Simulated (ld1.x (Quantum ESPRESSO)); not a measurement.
# An ultrasoft potential for As, from input to tests, part 2 of 2

Aim: build the potential from the settings below, then test how well it stands in for the atom: other configurations, scattering, ghost states and the plane-wave cutoff that it needs.

ld1.x (Quantum ESPRESSO) 7.5; PBE, scalar-relativistic. Step numbers count through all parts.

## Step 3: Testing the new file in other configurations

File As.test.in:

```
 &input
   title='As', zed=33., rel=1, dft='PBE', iswitch=2,
   config='[Ar] 3d10 4s2 4p3'
 /
 &test
   file_pseudo='As.UPF', nconf=8,
   configts(1)='3d10 4s2 4p3',
   configts(2)='3d10 4s2 4p2',
   configts(3)='3d10 4s2 4p1',
   configts(4)='3d10 4s2 4p0',
   configts(5)='3d10 4s2 4p2.5',
   configts(6)='3d10 4s1 4p0',
   configts(7)='3d9 4s2 4p4',
   configts(8)='3d10 4s1 4p4'
 /
```

Launch:

```sh
$ ld1.x < As.test.in > As.test.out
```

As.test.out, the pseudopotential blocks, each with the warnings that came before it:

```text
     ---------------------- Testing the pseudopotential ----------------------

     As
     scalar relativistic calculation

     atomic number is 33.00   valence charge is 15.00
     dft =PBE   lsd =0 sic =0 latt =0  beta=0.20 tr2=1.0E-14
     mesh =1209 r(mesh) =  99.83237 xmin = -7.00 dx = 0.01250

     n l     nl             e AE (Ry)        e PS (Ry)    De AE-PS (Ry)
     3 2     3D   1(10.00)       -2.98741       -2.98741        0.00000
     1 0     4S   1( 2.00)       -1.06528       -1.06529        0.00001
     2 1     4P   1( 3.00)       -0.38182       -0.38182        0.00000

     eps = 9.9E-15  iter =  4

     Etot =   -4521.616832 Ry,   -2260.808416 Ha,  -61519.731037 eV
     Etotps =  -301.288465 Ry,    -150.644232 Ha,   -4099.238395 eV

     Ekin =     209.243475 Ry,     104.621738 Ha,    2846.902513 eV
     Encl =    -457.135878 Ry,    -228.567939 Ha,   -6219.650474 eV
     Ehrt =     201.237932 Ry,     100.618966 Ha,    2737.981546 eV
     Ecxc =    -111.947744 Ry,     -55.973872 Ha,   -1523.126648 eV
     (Ecc =     -70.775981 Ry,     -35.387990 Ha,    -962.956273 eV)
     Epseu=    -142.686250 Ry,     -71.343125 Ha,   -1941.345332 eV

     ---------------------- End of pseudopotential test ----------------------

     Warning: n=3, l=2 expected 0 nodes, found 1
     ---------------------- Testing the pseudopotential ----------------------

     As
     scalar relativistic calculation

     atomic number is 33.00   valence charge is 15.00
     dft =PBE   lsd =0 sic =0 latt =0  beta=0.20 tr2=1.0E-14
     mesh =1209 r(mesh) =  99.83237 xmin = -7.00 dx = 0.01250

     n l     nl             e AE (Ry)        e PS (Ry)    De AE-PS (Ry)
     3 2     3D   1(10.00)       -3.70427       -3.69834       -0.00593  !
     1 0     4S   1( 2.00)       -1.71657       -1.71352       -0.00305
     2 1     4P   1( 2.00)       -0.98044       -0.99534        0.01490  !

     eps = 3.7E-15  iter = 12

     Etot =   -4520.944389 Ry,   -2260.472195 Ha,  -61510.581986 eV
     Etotps =  -300.610060 Ry,    -150.305030 Ha,   -4090.008232 eV
     dEtot_ae =       0.672443 Ry
     dEtot_ps =       0.678405 Ry,   Delta E=      -0.005962 Ry

     Ekin =     208.348862 Ry,     104.174431 Ha,    2834.730679 eV
     Encl =    -446.129631 Ry,    -223.064816 Ha,   -6069.902853 eV
     Ehrt =     191.133450 Ry,      95.566725 Ha,    2600.503069 eV
     Ecxc =    -111.618246 Ry,     -55.809123 Ha,   -1518.643598 eV
     (Ecc =     -70.775981 Ry,     -35.387990 Ha,    -962.956273 eV)
     Epseu=    -142.344496 Ry,     -71.172248 Ha,   -1936.695528 eV

     ---------------------- End of pseudopotential test ----------------------

     ---------------------- Testing the pseudopotential ----------------------

     As
     scalar relativistic calculation

     atomic number is 33.00   valence charge is 15.00
     dft =PBE   lsd =0 sic =0 latt =0  beta=0.20 tr2=1.0E-14
     mesh =1209 r(mesh) =  99.83237 xmin = -7.00 dx = 0.01250

     n l     nl             e AE (Ry)        e PS (Ry)    De AE-PS (Ry)
     3 2     3D   1(10.00)       -4.55237       -4.54329       -0.00909  !
     1 0     4S   1( 2.00)       -2.45831       -2.45768       -0.00062
     2 1     4P   1( 1.00)       -1.66610       -1.71776        0.05165  !

     eps = 1.9E-15  iter = 13

     Etot =   -4519.627442 Ry,   -2259.813721 Ha,  -61492.664003 eV
     Etotps =  -299.261589 Ry,    -149.630795 Ha,   -4071.661349 eV
     dEtot_ae =       1.989390 Ry
     dEtot_ps =       2.026875 Ry,   Delta E=      -0.037485 Ry

     Ekin =     206.914546 Ry,     103.457273 Ha,    2815.215822 eV
     Encl =    -432.874913 Ry,    -216.437456 Ha,   -5889.563221 eV
     Ehrt =     179.908867 Ry,      89.954434 Ha,    2447.784836 eV
     Ecxc =    -111.323498 Ry,     -55.661749 Ha,   -1514.633346 eV
     (Ecc =     -70.775981 Ry,     -35.387990 Ha,    -962.956273 eV)
     Epseu=    -141.886593 Ry,     -70.943296 Ha,   -1930.465440 eV

     ---------------------- End of pseudopotential test ----------------------

     ---------------------- Testing the pseudopotential ----------------------

     As
     scalar relativistic calculation

     atomic number is 33.00   valence charge is 15.00
     dft =PBE   lsd =0 sic =0 latt =0  beta=0.20 tr2=1.0E-14
     mesh =1209 r(mesh) =  99.83237 xmin = -7.00 dx = 0.01250

     n l     nl             e AE (Ry)        e PS (Ry)    De AE-PS (Ry)
     3 2     3D   1(10.00)       -5.50623       -5.48171       -0.02452  !
     1 0     4S   1( 2.00)       -3.26556       -3.26781        0.00225
     2 1     4P   1( 0.00)       -2.41608       -2.52923        0.11315  !

     eps = 6.5E-15  iter = 11

     Etot =   -4517.591313 Ry,   -2258.795657 Ha,  -61464.961066 eV
     Etotps =  -297.145036 Ry,    -148.572518 Ha,   -4042.864172 eV
     dEtot_ae =       4.025519 Ry
     dEtot_ps =       4.143429 Ry,   Delta E=      -0.117910 Ry

     Ekin =     204.860277 Ry,     102.430139 Ha,    2787.266067 eV
     Encl =    -417.920349 Ry,    -208.960175 Ha,   -5686.096022 eV
     Ehrt =     168.281189 Ry,      84.140595 Ha,    2289.582217 eV
     Ecxc =    -111.159610 Ry,     -55.579805 Ha,   -1512.403541 eV
     (Ecc =     -70.775981 Ry,     -35.387990 Ha,    -962.956273 eV)
     Epseu=    -141.206543 Ry,     -70.603272 Ha,   -1921.212893 eV

     ---------------------- End of pseudopotential test ----------------------

     ---------------------- Testing the pseudopotential ----------------------

     As
     scalar relativistic calculation

     atomic number is 33.00   valence charge is 15.00
     dft =PBE   lsd =0 sic =0 latt =0  beta=0.20 tr2=1.0E-14
     mesh =1209 r(mesh) =  99.83237 xmin = -7.00 dx = 0.01250

     n l     nl             e AE (Ry)        e PS (Ry)    De AE-PS (Ry)
     3 2     3D   1(10.00)       -3.32709       -3.32349       -0.00360
     1 0     4S   1( 2.00)       -1.37738       -1.37517       -0.00221
     2 1     4P   1( 2.50)       -0.66826       -0.67330        0.00503  !

     eps = 2.6E-15  iter = 12

     Etot =   -4521.355539 Ry,   -2260.677769 Ha,  -61516.175960 eV
     Etotps =  -301.026041 Ry,    -150.513021 Ha,   -4095.667938 eV
     dEtot_ae =       0.261293 Ry
     dEtot_ps =       0.262424 Ry,   Delta E=      -0.001130 Ry

     Ekin =     208.862722 Ry,     104.431361 Ha,    2841.722103 eV
     Encl =    -451.951674 Ry,    -225.975837 Ha,   -6149.115780 eV
     Ehrt =     196.375330 Ry,      98.187665 Ha,    2671.822474 eV
     Ecxc =    -111.783075 Ry,     -55.891538 Ha,   -1520.886219 eV
     (Ecc =     -70.775981 Ry,     -35.387990 Ha,    -962.956273 eV)
     Epseu=    -142.529344 Ry,     -71.264672 Ha,   -1939.210516 eV

     ---------------------- End of pseudopotential test ----------------------

     ---------------------- Testing the pseudopotential ----------------------

     As
     scalar relativistic calculation

     atomic number is 33.00   valence charge is 15.00
     dft =PBE   lsd =0 sic =0 latt =0  beta=0.20 tr2=1.0E-14
     mesh =1209 r(mesh) =  99.83237 xmin = -7.00 dx = 0.01250

     n l     nl             e AE (Ry)        e PS (Ry)    De AE-PS (Ry)
     3 2     3D   1(10.00)       -6.65894       -6.64041       -0.01853  !
     1 0     4S   1( 1.00)       -4.18762       -4.19321        0.00560  !
     2 1     4P   1( 0.00)       -3.27438       -3.38552        0.11114  !

     eps = 9.2E-15  iter =  9

     Etot =   -4513.868824 Ry,   -2256.934412 Ha,  -61414.314022 eV
     Etotps =  -293.418349 Ry,    -146.709174 Ha,   -3992.160010 eV
     dEtot_ae =       7.748008 Ry
     dEtot_ps =       7.870116 Ry,   Delta E=      -0.122108 Ry

     Ekin =     205.517919 Ry,     102.758959 Ha,    2796.213736 eV
     Encl =    -400.361049 Ry,    -200.180524 Ha,   -5447.189567 eV
     Ehrt =     155.090103 Ry,      77.545051 Ha,    2110.108347 eV
     Ecxc =    -110.393742 Ry,     -55.196871 Ha,   -1501.983383 eV
     (Ecc =     -70.775981 Ry,     -35.387990 Ha,    -962.956273 eV)
     Epseu=    -143.271579 Ry,     -71.635790 Ha,   -1949.309143 eV

     ---------------------- End of pseudopotential test ----------------------

     ---------------------- Testing the pseudopotential ----------------------

     As
     scalar relativistic calculation

     atomic number is 33.00   valence charge is 15.00
     dft =PBE   lsd =0 sic =0 latt =0  beta=0.20 tr2=1.0E-14
     mesh =1209 r(mesh) =  99.83237 xmin = -7.00 dx = 0.01250

     n l     nl             e AE (Ry)        e PS (Ry)    De AE-PS (Ry)
     3 2     3D   1( 9.00)       -3.77219       -3.81808        0.04590  !
     1 0     4S   1( 2.00)       -1.23125       -1.23971        0.00845  !
     2 1     4P   1( 4.00)       -0.47511       -0.46273       -0.01238  !

     eps = 1.0E-14  iter = 15

     Etot =   -4518.669653 Ry,   -2259.334826 Ha,  -61479.632622 eV
     Etotps =  -298.309358 Ry,    -149.154679 Ha,   -4058.705583 eV
     dEtot_ae =       2.947179 Ry
     dEtot_ps =       2.979107 Ry,   Delta E=      -0.031928 Ry

     Ekin =     199.329111 Ry,      99.664555 Ha,    2712.010713 eV
     Encl =    -446.160948 Ry,    -223.080474 Ha,   -6070.328940 eV
     Ehrt =     192.615401 Ry,      96.307701 Ha,    2620.666039 eV
     Ecxc =    -110.495487 Ry,     -55.247744 Ha,   -1503.367688 eV
     (Ecc =     -70.775981 Ry,     -35.387990 Ha,    -962.956273 eV)
     Epseu=    -133.597435 Ry,     -66.798718 Ha,   -1817.685706 eV

     ---------------------- End of pseudopotential test ----------------------

     ---------------------- Testing the pseudopotential ----------------------

     As
     scalar relativistic calculation

     atomic number is 33.00   valence charge is 15.00
     dft =PBE   lsd =0 sic =0 latt =0  beta=0.20 tr2=1.0E-14
     mesh =1209 r(mesh) =  99.83237 xmin = -7.00 dx = 0.01250

     n l     nl             e AE (Ry)        e PS (Ry)    De AE-PS (Ry)
     3 2     3D   1(10.00)       -3.10880       -3.12384        0.01503  !
     1 0     4S   1( 1.00)       -1.12970       -1.14051        0.01081  !
     2 1     4P   1( 4.00)       -0.42908       -0.41949       -0.00960  !

     eps = 8.2E-16  iter = 14

     Etot =   -4520.924689 Ry,   -2260.462344 Ha,  -61510.313946 eV
     Etotps =  -300.585833 Ry,    -150.292917 Ha,   -4089.678603 eV
     dEtot_ae =       0.692143 Ry
     dEtot_ps =       0.702632 Ry,   Delta E=      -0.010488 Ry

     Ekin =     210.972485 Ry,     105.486243 Ha,    2870.426895 eV
     Encl =    -455.441084 Ry,    -227.720542 Ha,   -6196.591626 eV
     Ehrt =     199.618181 Ry,      99.809091 Ha,    2715.943717 eV
     Ecxc =    -111.610985 Ry,     -55.805492 Ha,   -1518.544805 eV
     (Ecc =     -70.775981 Ry,     -35.387990 Ha,    -962.956273 eV)
     Epseu=    -144.124431 Ry,     -72.062216 Ha,   -1960.912784 eV

     ---------------------- End of pseudopotential test ----------------------
```

Energies count from the reference configuration 3d10 4s2 4p3; the error is all-electron less pseudo. A star marks tests that logged a warning.

| valence configuration | charge | ΔE all-electron (eV) | error AE − PS (meV) |
| --- | --- | --- | --- |
| 3d10 4s2 4p2 * | +1 | 9.149 | -81 |
| 3d10 4s2 4p1 | +2 | 27.067 | -510 |
| 3d10 4s2 4p0 | +3 | 54.770 | -1604 |
| 3d10 4s2 4p2.5 | +0.5 | 3.555 | -15 |
| 3d10 4s1 4p0 | +4 | 105.417 | -1661 |
| 3d9 4s2 4p4 | 0 | 40.098 | -434 |
| 3d10 4s1 4p4 | 0 | 9.417 | -143 |

## Step 4: Does it scatter like the atom?

Taken from the files of the generation run. The phase is arctan(r·u′/u) with u = r·R, unwrapped, with energies in Ry. A pole is an energy at which the radial function vanishes at the test radius. The pseudo phase is shifted by a multiple of π to meet the all-electron one at the reference energy. Levels narrower than the energy grid can be missing from the poles. The last column is the largest difference on the grid between −1 and +1 Ry.

| channel | radius (bohr) | reference (Ry) | poles AE | poles PS | window around the reference with phases within 0.05 rad (Ry) | largest difference near zero (rad) |
| --- | --- | --- | --- | --- | --- | --- |
| s | 2.36 | -1.07 | 0.12 | 0.12 | the whole range | 0.000 |
| p | 2.36 | -0.38 | 1.42 | 1.42 | below 4.9 | 0.000 |
| d | 2.36 | -2.99 | -2.96, 3.70 | -2.96, 3.71 | the whole range | 0.001 |

Phases (rad) along the scan:

| E (Ry) | d AE | d PS | p AE | p PS |
| --- | --- | --- | --- | --- |
| -5.00 | 1.381 | 1.381 | 1.362 | 1.362 |
| -4.48 | 1.369 | 1.369 | 1.347 | 1.347 |
| -3.96 | 1.355 | 1.355 | 1.328 | 1.328 |
| -3.44 | 1.329 | 1.329 | 1.304 | 1.304 |
| -2.92 | -1.704 | -1.704 | 1.270 | 1.270 |
| -2.40 | -1.816 | -1.816 | 1.221 | 1.221 |
| -1.88 | -1.851 | -1.851 | 1.140 | 1.139 |
| -1.36 | -1.892 | -1.893 | 0.978 | 0.977 |
| -0.84 | -1.951 | -1.951 | 0.533 | 0.533 |
| -0.32 | -2.046 | -2.047 | -0.594 | -0.594 |
| 0.20 | -2.228 | -2.229 | -1.225 | -1.225 |
| 0.72 | -2.668 | -2.669 | -1.439 | -1.439 |
| 1.24 | -3.595 | -3.597 | -1.544 | -1.544 |
| 1.76 | -4.222 | -4.222 | -1.613 | -1.613 |
| 2.28 | -4.471 | -4.470 | -1.669 | -1.669 |
| 2.80 | -4.594 | -4.593 | -1.724 | -1.724 |
| 3.32 | -4.670 | -4.669 | -1.786 | -1.787 |
| 3.84 | -4.726 | -4.725 | -1.873 | -1.875 |
| 4.36 | -4.774 | -4.772 | -2.016 | -2.026 |
| 4.88 | -4.820 | -4.818 | -2.324 | -2.372 |

## Step 5: Plane-wave convergence, by spherical Bessel functions

This step uses the generator's waves and projectors in a separate script. Basis: spherical Bessel functions vanishing at 20 bohr, q² up to the cutoff; potential fixed at the reference.

All-electron valence levels (Ry): 4s -1.0653, 4p -0.3818, 3d -2.9874. The lowest levels of each channel (Ry) by cutoff; the last column sums, over occupied levels, occupation times the distance from the level at 400 Ry. A positive value at high cutoff is not a bound level.

| cutoff (Ry) | s #1 | p #1 | d #1 | f #1 | Σ f·Δε (mRy) |
| --- | --- | --- | --- | --- | --- |
| 8 | -1.0347 | -0.3754 | 0.0585 | 0.1127 | 30539.0 |
| 25 | -1.0649 | -0.3818 | 0.0486 | 0.1127 | 30360.5 |
| 50 | -1.0653 | -0.3818 | -0.2663 | 0.1127 | 27210.1 |
| 100 | -1.0653 | -0.3818 | -2.0422 | 0.1127 | 9451.3 |
| 180 | -1.0653 | -0.3818 | -2.9674 | 0.1127 | 199.3 |
| 400 | -1.0653 | -0.3818 | -2.9873 | 0.1127 | 0.0 |

The sum stays within 10 mRy only somewhere over 300 Ry and within 1 mRy only somewhere over 300 Ry. The sum leaves out empty levels, which can need more. Ghost test: no level below the all-electron spectrum of its channel (s, p, d, f tested).

## Step 6: Summary of results

This closing draws on all 2 parts.

| quantity | value |
| --- | --- |
| cutoffs for 10 and 1 mRy, occupied levels | over 300 Ry and over 300 Ry |
| bound ghosts | none found |
| largest test error (AE − PS) | -1661 meV, for 3d10 4s1 4p0 |
| largest phase difference near zero energy, channels read | 0.001 rad |
| lowest eigenvalue of the overlap (Bessel basis) | 0.449 (s) |
| density cutoff estimated by the generator | 1335 Ry |

In words: By total energies transferability is poor: the largest error is 1661 meV on 105.4 eV, for 3d10 4s1 4p0. That test lies far up in energy; among those under 40 eV, nearer to bonding, the largest error is 510 meV. The potential is very hard: the looser tolerance needs over 300 Ry. The slowest occupied level is 3d: taken alone it needs over 300 Ry to come within 1 mRy, against 18 Ry for 4s. No bound ghost shows below the valence levels. Near zero energy the phases of the channels with partial waves agree within 0.001 rad. All of this concerns the isolated atom, not yet a solid.

Cost: the run behind this took 1.5 s of wall time on one thread of Arm Neoverse V2. The machine was shared with other jobs, which can slow a run.
